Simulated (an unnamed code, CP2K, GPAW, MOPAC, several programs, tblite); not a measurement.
Many methods on one cell: Al2BiSb (ordering on zincblende)

Al2BiSb as one 4-atom ordering (R3m) on the zincblende lattice, relaxed with r2SCAN in the unnamed code, was computed with several methods. It is trigonal, R3m (No. 160); a = 4.434 Å, c = 21.704 Å in the conventional setting, 30.80 Å³ an atom. Around Sb lie 4 Al at 2.68–2.70 Å; around Bi lie 4 Al at 2.73–2.75 Å; around Al lie 3 Sb at 2.70 Å and 1 Bi at 2.75 Å; around Al lie 1 Sb at 2.68 Å and 3 Bi at 2.73 Å. Note: simulated data, non-magnetic, for a generated structure that need not be the stable one.

```cif
data_structure
_symmetry_space_group_name_H-M 'R3m:H'
_symmetry_Int_Tables_number 160
_cell_length_a 4.4341
_cell_length_b 4.4341
_cell_length_c 21.7038
_cell_angle_alpha 90.000
_cell_angle_beta 90.000
_cell_angle_gamma 120.000
_cell_volume 369.56
loop_
_atom_site_label
_atom_site_type_symbol
_atom_site_symmetry_multiplicity
_atom_site_Wyckoff_symbol
_atom_site_fract_x
_atom_site_fract_y
_atom_site_fract_z
_atom_site_occupancy
Sb1 Sb 3 a 0.00000 0.00000 0.00025 1
Bi1 Bi 3 a 0.33333 0.66667 0.16647 1
Al1 Al 3 a 0.33333 0.66667 0.03977 1
Al2 Al 3 a 0.66667 0.33333 0.21018 1
```

Gaps and times are for a single point on this cell; volume and bulk modulus come from each method's own relaxation or energy curve at fixed shape, which is too stiff where a cell has free coordinates or axes. Times are rough, from shared hosts (Arm Neoverse V1), and each method has its own mesh and cell size. A dagger marks a closed or tiny gap in a crystal that DFT finds insulating: a failure of the method or a wrong SCF state. A double dagger marks a value from a curve with shape and coordinates held. PM7 (MOPAC): levels, charges or heat of formation failed a check of plausibility, so no values are given. PM7 (MOPAC), GFN1-xTB (tblite) treat a cluster of cells at its zone centre, which samples few k points: where these miss a band edge, the gap comes out too large for that reason alone. Gaps from k meshes are read at a limited set of points (mesh, symmetry points, PBE's band edges), so each method's own least gap may be somewhat smaller. xTB and the PM methods were fitted mostly to molecules, and can miss a solid's gap by electronvolts. Minimal bases can be far off for gaps. GLLB-SC's gap includes the derivative discontinuity. d marks a direct gap, i an indirect one (no mark: not told apart), a dash a value that wasn't computed or didn't pass its checks.

```tsv
method	kind	gap (eV)	own volume (Å³/atom)	bulk modulus (GPa)	atoms computed	processor time
light PBE (260 eV and a coarse mesh)	light plane-wave	0.31 d	–	–	4	2.9 s
PBE/single zeta (GPAW)	small basis	0.17 d	–	–	4	–
GFN1-xTB (tblite)	tight binding	0.00†	30.83‡	46‡	108	–
PBE/SZV (CP2K)	small basis	0.67 d	32.01‡	48‡	4	–
PBE	semilocal	0.40 d	31.64	43‡	4	25 s
r2SCAN	semilocal	0.85 d	30.80	50‡	4	47 s
PBE/DZVP (CP2K)	small basis	0.50 d	31.74‡	44‡	4	–
PM7 (MOPAC)	semi-empirical	–	–	–	108	–
GLLB-SC (GPAW)	model potential	1.17	–	–	4	–
```

Against r2SCAN (0.85 eV) and with closed or daggered gaps left aside, the nearest gap at the points sampled is that of PBE/SZV (CP2K) (-0.18 eV) and the farthest that of PBE/single zeta (GPAW) (-0.68 eV). r2SCAN is only a yardstick of convenience: semilocal gaps usually lie below measured ones, which GLLB-SC and hybrids aim to mend.

Volumes against r2SCAN's: PBE +2.7 %.

Runs without a result: GFN2-xTB (tblite) (single point).

Spin-orbit coupling is left out; in compounds of Pb, Bi, Tl or Hg it can lower a gap by up to about 1 eV, split its edges or invert the bands.
